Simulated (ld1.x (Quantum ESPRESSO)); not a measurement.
**Pseudopotential generation for Md: ultrasoft, LDA (PZ)**

Aim: build the potential from the settings below, then test how well it stands in for the atom: other configurations, scattering, ghost states and the plane-wave cutoff that it needs.

The numbers are computed with ld1.x (Quantum ESPRESSO) 7.5 (LDA (PZ), scalar-relativistic, spin-unpolarised reference atom).

### 1 Starting point

The settings as typed:

| Quantity | Value |
| --- | --- |
| element | mendelevium (Md, Z = 101) |
| type | ultrasoft |
| frozen core | [Rn] |
| valence charge | 15 |
| reference configuration | 5f12 6d0 7s0 7p0 (charge +3) |
| partial waves | 7s (bound, empty): rcut 1.85, rcutus 2.30 bohr; 7s channel at 0.4 Ry: rcut 1.85, rcutus 2.30 bohr; 7p (bound, empty): rcut 3.10, rcutus 3.45 bohr; 7p channel at 3.45 Ry: rcut 3.10, rcutus 3.45 bohr; 6d (bound, empty): rcut 1.70, rcutus 2.05 bohr; 6d channel at -0.25 Ry: rcut 1.70, rcutus 2.05 bohr; 5f (bound): rcut 0.95, rcutus 1.30 bohr; 5f channel at -2.15 Ry: rcut 0.95, rcutus 1.30 bohr |
| local potential | all-electron potential smoothed inside 1.25 bohr (lloc = -1) |
| core correction | Bessel-smoothed model core inside 1.00 bohr |
| augmentation charge | built from norm-conserving waves at rcut, not smoothed further |

An earlier all-electron run gives the scale for the radii.

All-electron outer shells of the reference configuration (LDA (PZ), scalar-relativistic, ld1.x):

```json
{"shell": "6s", "level (eV)": "-92.38", "outermost node (bohr)": "0.65", "outermost maximum (bohr)": "1.12"}
{"shell": "6p", "level (eV)": "-54.21", "outermost node (bohr)": "0.75", "outermost maximum (bohr)": "1.35"}
{"shell": "5f", "level (eV)": "-36.04", "outermost node (bohr)": "0.36", "outermost maximum (bohr)": "0.80"}
{"shell": "7s", "level (eV)": "-25.03", "outermost node (bohr)": "1.43", "outermost maximum (bohr)": "2.61"}
{"shell": "6d", "level (eV)": "-23.87", "outermost node (bohr)": "0.88", "outermost maximum (bohr)": "1.91"}
{"shell": "7p", "level (eV)": "-17.11", "outermost node (bohr)": "1.81", "outermost maximum (bohr)": "3.35"}
```

### 2 Generation

Contents of Md.in:

```
 &input
   title='Md', zed=101., rel=1, dft='PZ', iswitch=3,
   config='[Rn] 5f12 6d0 7s0 7p0',
   nld=4, rlderiv=3.75, eminld=-5.0, emaxld=5.0, deld=0.02
 /
 &inputp
   pseudotype=3, tm=.true., lloc=-1, rcloc=1.25,
   nlcc=.true., new_core_ps=.true., rcore=1.00,
   file_pseudopw='Md.UPF', file_wfcaegen='ae.wfc', file_wfcncgen='nc.wfc', file_beta='beta', file_chi='chi', file_wfcusgen='us.wfc'
 /
8
7S  1  0   0.00   0.00  1.85  2.30  0.0
7S  1  0   0.00   0.40  1.85  2.30  0.0
7P  2  1   0.00   0.00  3.10  3.45  0.0
7P  2  1   0.00   3.45  3.10  3.45  0.0
6D  3  2   0.00   0.00  1.70  2.05  0.0
6D  3  2   0.00  -0.25  1.70  2.05  0.0
5F  4  3  12.00   0.00  0.95  1.30  0.0
5F  4  3   0.00  -2.15  0.95  1.30  0.0
 &test
   configts(1)='5f12 6d0 7s0 7p0'
 /
```

Run with:

```
$ ld1.x < Md.in > Md.out
```

Output in Md.out (without the banner and most projector matrices):

```text
     Program LD1 v.7.5
     --------------------------- All-electron run ----------------------------

     Md
     scalar relativistic calculation

     atomic number is101.00
     dft =PZ   lsd =0 sic =0 latt =0  beta=0.20 tr2=1.0E-14
     Exchange-correlation= PZ
                           (   1   1   0   0   0   0   0)
     mesh =1299 r(mesh) = 100.47204 a.u. xmin = -7.00 dx = 0.01250
     1 Ry =  13.60569312 eV, c = 137.03599908

     n l     nl                  e(Ry)          e(Ha)          e(eV)
     1 0     1S 1( 2.00)    -10776.1673     -5388.0836   -146617.2249
     2 0     2S 1( 2.00)     -2092.6781     -1046.3390    -28472.3355
     2 1     2P 1( 6.00)     -1669.9987      -834.9993    -22721.4892
     3 0     3S 1( 2.00)      -545.1010      -272.5505     -7416.4773
     3 1     3P 1( 6.00)      -430.4094      -215.2047     -5856.0186
     4 0     4S 1( 2.00)      -147.6285       -73.8143     -2008.5883
     4 1     4P 1( 6.00)      -110.3782       -55.1891     -1501.7715
     3 2     3D 1(10.00)      -346.0028      -173.0014     -4707.6073
     5 0     5S 1( 2.00)       -35.8177       -17.9089      -487.3251
     5 1     5P 1( 6.00)       -23.7986       -11.8993      -323.7971
     4 2     4D 1(10.00)       -78.2390       -39.1195     -1064.4958
     6 0     6S 1( 2.00)        -6.7901        -3.3950       -92.3835
     5 2     5D 1(10.00)       -12.7144        -6.3572      -172.9882
     4 3     4F 1(14.00)       -45.9197       -22.9599      -624.7699
     6 1     6P 1( 6.00)        -3.9841        -1.9920       -54.2063
     5 3     5F 1(12.00)        -2.6490        -1.3245       -36.0410
     6 2     6D 1( 0.00)        -1.7541        -0.8770       -23.8655
     7 0     7S 1( 0.00)        -1.8395        -0.9198       -25.0277
     7 1     7P 1( 0.00)        -1.2574        -0.6287       -17.1077

     final scf error:  3.1E-15 reached in  29 iterations

     Etot =  -71270.070441 Ry,  -35635.035221 Ha, -969678.707280 eV

     Ekin =   88106.212203 Ry,   44053.106102 Ha, 1198746.085464 eV
     Encl = -184232.259319 Ry,  -92116.129659 Ha,-2506607.583645 eV
     Eh   =   25943.047061 Ry,   12971.523530 Ha,  352973.136984 eV
     Exc  =   -1087.070387 Ry,    -543.535193 Ha,  -14790.346083 eV

     normalization and overlap integrals

     s(1S/1S) =  1.000000  <r> =   0.0118  <r2> =    0.0002  r(max) =   0.0067
     s(2S/2S) =  1.000000  <r> =   0.0494  <r2> =    0.0029  r(max) =   0.0417
     s(2P/2P) =  1.000000  <r> =   0.0475  <r2> =    0.0028  r(max) =   0.0368
     s(3S/3S) =  1.000000  <r> =   0.1279  <r2> =    0.0188  r(max) =   0.1176
     s(3P/3P) =  1.000000  <r> =   0.1347  <r2> =    0.0211  r(max) =   0.1237
     s(4S/4S) =  1.000000  <r> =   0.2745  <r2> =    0.0850  r(max) =   0.2618
     s(4P/4P) =  1.000000  <r> =   0.3005  <r2> =    0.1025  r(max) =   0.2858
     s(3D/3D) =  1.000000  <r> =   0.1231  <r2> =    0.0177  r(max) =   0.1013
     s(5S/5S) =  1.000000  <r> =   0.5546  <r2> =    0.3439  r(max) =   0.5339
     s(5P/5P) =  1.000000  <r> =   0.6314  <r2> =    0.4476  r(max) =   0.5974
     s(4D/4D) =  1.000000  <r> =   0.3104  <r2> =    0.1107  r(max) =   0.2893
     s(6S/6S) =  1.000000  <r> =   1.2123  <r2> =    1.6413  r(max) =   1.1161
     s(5D/5D) =  1.000000  <r> =   0.7280  <r2> =    0.6018  r(max) =   0.6686
     s(4F/4F) =  1.000000  <r> =   0.2996  <r2> =    0.1041  r(max) =   0.2460
     s(6P/6P) =  1.000000  <r> =   1.5270  <r2> =    2.6182  r(max) =   1.3463
     s(5F/5F) =  1.000000  <r> =   1.0331  <r2> =    1.2910  r(max) =   0.7964
     s(6D/6D) =  1.000000  <r> =   2.2655  <r2> =    5.8350  r(max) =   1.9105
     s(7S/7S) =  1.000000  <r> =   2.8469  <r2> =    8.9955  r(max) =   2.6114
     s(7P/7P) =  1.000000  <r> =   3.6361  <r2> =   14.7246  r(max) =   3.3531

     ------------------------ End of All-electron run ------------------------

     --------------------- Generating US pseudopotential ---------------------

      Generating local potential from pseudized AE potential:
      Matching radius rcloc =   1.2500

      Local pseudo, rcloc= 1.265 Estimated cut-off energy=    15.22 Ry

      Computing core charge for nlcc:

       r > 1.01 : true rho core
      Core charge pseudized with two Bessel functions
      Integrated core pseudo-charge :  28.16

      Wfc   7S  rcut= 1.840  Using Troullier-Martins method
      Wfc-us  7S rcutus= 2.305  Estimated cut-off energy=    22.54 Ry

      Wfc   7S  rcut= 1.840  Using Troullier-Martins method
      Wfc-us  7S rcutus= 2.305  Estimated cut-off energy=    10.40 Ry

      Wfc   7P  rcut= 3.111  Using Troullier-Martins method
      Wfc-us  7P rcutus= 3.438  Estimated cut-off energy=     6.39 Ry

      Wfc   7P  rcut= 3.111  Using Troullier-Martins method
      Wfc-us  7P rcutus= 3.438  Estimated cut-off energy=     6.96 Ry

      Wfc   6D  rcut= 1.707  Using Troullier-Martins method
      Wfc-us  6D rcutus= 2.034  Estimated cut-off energy=    27.05 Ry

      Wfc   6D  rcut= 1.707  Using Troullier-Martins method
      Wfc-us  6D rcutus= 2.034  Estimated cut-off energy=    30.64 Ry

      Wfc   5F  rcut= 0.961  Using Troullier-Martins method
      Wfc-us  5F rcutus= 1.297  Estimated cut-off energy=    94.37 Ry

      Wfc   5F  rcut= 0.961  Using Troullier-Martins method
      Wfc-us  5F rcutus= 1.297  Estimated cut-off energy=    97.15 Ry

     ------------------- End of pseudopotential generation -------------------

     [... the all-electron block is printed once more ...]


     Computing logarithmic derivative in   3.72903

       Warning: n=1, l=0 expected 0 nodes, found 1
       Setting wfc to zero for this iteration
       (This warning will only be printed once per wavefunction)

       Zero norm: self consistency problem; state:  3 (l=  0, j=0.0)
     Computing logarithmic derivative in   3.72903
     Computing the partial wave expansion
     R is outside the sphere for l=    0 j= 0.00
     R is outside the sphere for l=    0 j= 0.00
     R is outside the sphere for l=    1 j= 0.00
     R is outside the sphere for l=    1 j= 0.00
     R is outside the sphere for l=    2 j= 0.00
     R is outside the sphere for l=    2 j= 0.00
     R is outside the sphere for l=    3 j= 0.00
     R is outside the sphere for l=    3 j= 0.00

     ---------------------- Testing the pseudopotential ----------------------

     Md
     scalar relativistic calculation

     atomic number is101.00   valence charge is 15.00
     dft =PZ   lsd =0 sic =0 latt =0  beta=0.20 tr2=1.0E-14
     mesh =1299 r(mesh) = 100.47204 xmin = -7.00 dx = 0.01250

     n l     nl             e AE (Ry)        e PS (Ry)    De AE-PS (Ry)
     4 3     5F   1(12.00)       -2.64896       -2.64897        0.00000
     3 2     6D   1( 0.00)       -1.75408       -1.75408        0.00000
     1 0     7S   1( 0.00)       -1.83950       -1.83950        0.00000
     2 1     7P   1( 0.00)       -1.25739       -1.25739        0.00000

     eps = 2.1E-17  iter =  4

     Etot =  -71270.070441 Ry,  -35635.035221 Ha, -969678.707280 eV
     Etotps =  -224.305313 Ry,    -112.152656 Ha,   -3051.829252 eV

     Ekin =     133.089698 Ry,      66.544849 Ha,    1810.777591 eV
     Encl =    -441.249989 Ry,    -220.624995 Ha,   -6003.511947 eV
     Ehrt =     126.025669 Ry,      63.012835 Ha,    1714.666585 eV
     Ecxc =    -101.089908 Ry,     -50.544954 Ha,   -1375.398260 eV
     (Ecc =     -68.521680 Ry,     -34.260840 Ha,    -932.284948 eV)
     Epseu=      58.919217 Ry,      29.459608 Ha,     801.636779 eV

     ---------------------- End of pseudopotential test ----------------------
```

Run time: 1.5 s. Hardware: 1 thread, shared host. (Generation and the later configuration tests together.)

Partial waves on a coarse radial grid (AE all-electron, PS pseudo):

| r (bohr) | 7s AE | 7s PS | 6d AE | 6d PS |
| --- | --- | --- | --- | --- |
| 0.173 | 0.1183 | 0.4163 | 0.1279 | 0.0038 |
| 0.345 | -0.1142 | 0.7588 | 0.0284 | 0.0286 |
| 0.518 | -0.1956 | 0.9761 | -0.3073 | 0.0885 |
| 0.690 | 0.1159 | 1.0381 | -0.2696 | 0.1844 |
| 0.862 | 0.3416 | 0.9507 | -0.0346 | 0.3062 |
| 1.035 | 0.3663 | 0.7442 | 0.2246 | 0.4366 |
| 1.208 | 0.2461 | 0.4678 | 0.4363 | 0.5551 |
| 1.380 | 0.0597 | 0.1756 | 0.5857 | 0.6469 |
| 1.553 | -0.1409 | -0.0932 | 0.6804 | 0.7074 |
| 1.725 | -0.3225 | -0.3108 | 0.7302 | 0.7385 |
| 1.898 | -0.4724 | -0.4732 | 0.7462 | 0.7470 |
| 2.070 | -0.5839 | -0.5852 | 0.7371 | 0.7371 |
| 2.242 | -0.6591 | -0.6591 | 0.7103 | 0.7103 |
| 2.415 | -0.7017 | -0.7017 | 0.6710 | 0.6710 |
| 2.588 | -0.7166 | -0.7166 | 0.6241 | 0.6241 |
| 2.760 | -0.7095 | -0.7095 | 0.5734 | 0.5734 |
| 2.932 | -0.6858 | -0.6858 | 0.5211 | 0.5211 |
| 3.105 | -0.6501 | -0.6501 | 0.4691 | 0.4691 |
| 3.278 | -0.6065 | -0.6065 | 0.4188 | 0.4188 |
| 3.450 | -0.5586 | -0.5586 | 0.3716 | 0.3716 |
| 3.623 | -0.5085 | -0.5085 | 0.3275 | 0.3275 |
| 3.795 | -0.4587 | -0.4587 | 0.2873 | 0.2873 |
| 3.968 | -0.4101 | -0.4101 | 0.2507 | 0.2507 |
| 4.140 | -0.3642 | -0.3642 | 0.2180 | 0.2180 |
| 4.312 | -0.3214 | -0.3214 | 0.1888 | 0.1888 |
| 4.485 | -0.2819 | -0.2819 | 0.1628 | 0.1628 |

### 3 Testing the new file in other configurations

Contents of Md.test.in:

```
 &input
   title='Md', zed=101., rel=1, dft='PZ', iswitch=2,
   config='[Rn] 5f12 6d0 7s0 7p0'
 /
 &test
   file_pseudo='Md.UPF', nconf=10,
   configts(1)='5f12 6d0 7s0 7p0',
   configts(2)='5f13 6d0 7s2 7p0',
   configts(3)='5f13 6d0 7s1 7p0',
   configts(4)='5f13 6d0 7s0 7p0',
   configts(5)='5f12 6d1 7s2 7p0',
   configts(6)='5f11 6d0 7s0 7p0',
   configts(7)='5f13 6d0 7s1 7p1',
   configts(8)='5f14 6d0 7s0 7p0',
   configts(9)='5f12 6d0 7s0 7p0', lsdts(9)=1,
   configts(10)='5f13 6d0 7s2 7p0', lsdts(10)=1
 /
```

Run with:

```
$ ld1.x < Md.test.in > Md.test.out
```

Md.test.out, the pseudopotential blocks, each with the warnings that came before it:

```text
     Warning: n=1, l=0 expected 0 nodes, found 1
     ---------------------- Testing the pseudopotential ----------------------

     Md
     scalar relativistic calculation

     atomic number is101.00   valence charge is 15.00
     dft =PZ   lsd =0 sic =0 latt =0  beta=0.20 tr2=1.0E-14
     mesh =1299 r(mesh) = 100.47204 xmin = -7.00 dx = 0.01250

     n l     nl             e AE (Ry)        e PS (Ry)    De AE-PS (Ry)
     4 3     5F   1(12.00)       -2.64896       -2.64897        0.00000
     3 2     6D   1( 0.00)       -1.75408       -1.75408        0.00000
     1 0     7S   1( 0.00)       -1.83950       -1.83950        0.00000
     2 1     7P   1( 0.00)       -1.25739       -1.25739        0.00000

     eps = 2.1E-17  iter =  4

     Etot =  -71270.070441 Ry,  -35635.035221 Ha, -969678.707280 eV
     Etotps =  -224.305313 Ry,    -112.152656 Ha,   -3051.829252 eV

     Ekin =     133.089698 Ry,      66.544849 Ha,    1810.777591 eV
     Encl =    -441.249989 Ry,    -220.624995 Ha,   -6003.511947 eV
     Ehrt =     126.025669 Ry,      63.012835 Ha,    1714.666585 eV
     Ecxc =    -101.089908 Ry,     -50.544954 Ha,   -1375.398260 eV
     (Ecc =     -68.521680 Ry,     -34.260840 Ha,    -932.284948 eV)
     Epseu=      58.919217 Ry,      29.459608 Ha,     801.636779 eV

     ---------------------- End of pseudopotential test ----------------------
```

9 tests gave no usable energy difference (5f13 6d0 7s2 7p0; 5f13 6d0 7s1 7p0; 5f13 6d0 7s0 7p0; 5f12 6d1 7s2 7p0; others); the test run stopped with "negative rho".

### 4 Does it scatter like the atom?

Taken from the files of the generation run. The phase is arctan(r·u′/u) with u = r·R, unwrapped, with energies in Ry. A pole is an energy at which the radial function vanishes at the test radius. The pseudo phase is shifted by a multiple of π to meet the all-electron one at the reference energy. Levels narrower than the energy grid can be missing from the poles. n/a: a narrow level or a reset projector energy made the automatic matching unsafe. Left out: s, p, where the overlap operator is not positive , so their phases aren't trusted. The last column is the largest difference on the grid between −1 and +1 Ry.

| channel | radius (bohr) | reference (Ry) | poles AE | poles PS | window around the reference with phases within 0.05 rad (Ry) | largest difference near zero (rad) |
| --- | --- | --- | --- | --- | --- | --- |
| d | 3.73 | -1.75 | -1.58, 1.75 | -1.58, 1.75 | below 4.0 | 0.001 |
| f | 3.73 | -2.65 | 0.56, 4.45 | 0.55, 4.45 | n/a | n/a |

Phases (rad) along the scan:

| E (Ry) | f AE | f PS | d AE | d PS |
| --- | --- | --- | --- | --- |
| -5.00 | 1.438 | 1.438 | 1.429 | 1.429 |
| -4.48 | 1.429 | 1.429 | 1.417 | 1.417 |
| -3.96 | 1.417 | 1.417 | 1.401 | 1.401 |
| -3.44 | 1.402 | 1.402 | 1.379 | 1.379 |
| -2.92 | 1.379 | 1.379 | 1.341 | 1.341 |
| -2.40 | -1.782 | -1.782 | 1.256 | 1.256 |
| -1.88 | -1.834 | -1.834 | -0.023 | -0.023 |
| -1.36 | -1.934 | -1.934 | -1.698 | -1.698 |
| -0.84 | -2.283 | -2.284 | -1.883 | -1.883 |
| -0.32 | -4.077 | -4.079 | -2.333 | -2.333 |
| 0.20 | -4.604 | -4.605 | -4.046 | -4.045 |
| 0.72 | -4.749 | -4.750 | -4.515 | -4.515 |
| 1.24 | -4.859 | -4.860 | -4.645 | -4.644 |
| 1.76 | -5.056 | -5.059 | -4.714 | -4.714 |
| 2.28 | -6.298 | -6.323 | -4.769 | -4.768 |
| 2.80 | -7.543 | -7.546 | -4.829 | -4.828 |
| 3.32 | -7.727 | -7.728 | -4.930 | -4.929 |
| 3.84 | -7.801 | -7.801 | -5.257 | -5.266 |
| 4.36 | -7.847 | -7.847 | -7.093 | -7.154 |
| 4.88 | -7.885 | -7.886 | -7.616 | -7.638 |

### 5 Plane-wave convergence, by spherical Bessel functions

A separate test, outside the generator: the pseudo-atom's Hamiltonian at the reference potential is diagonalised in spherical Bessel functions j_l(qr) that vanish at 20 bohr, with q² up to the cutoff.

No cutoffs are read. The overlap operator is not positive in s, p (lowest eigenvalue -0.086), so the test is not defined there. The ghost test is not conclusive.

### 6 Summary of results

| quantity | value |
| --- | --- |
| cutoffs | not determined |
| bound ghosts | not determined |
| configuration tests | no usable energy difference |
| largest phase difference near zero energy, channels read | 0.001 rad |
| lowest eigenvalue of the overlap (Bessel basis) | -0.086 (p) |

What this shows: The overlap operator is not positive definite in s, p, so a plane-wave run would break down once the basis is large enough. The test run broke off, so later configurations gave nothing; no test gave an energy difference. No cutoffs are read. Ghosts could not be judged. Near zero energy the phases of the channels with partial waves that could be evaluated agree within 0.001 rad. All of this concerns the isolated atom, not yet a solid.
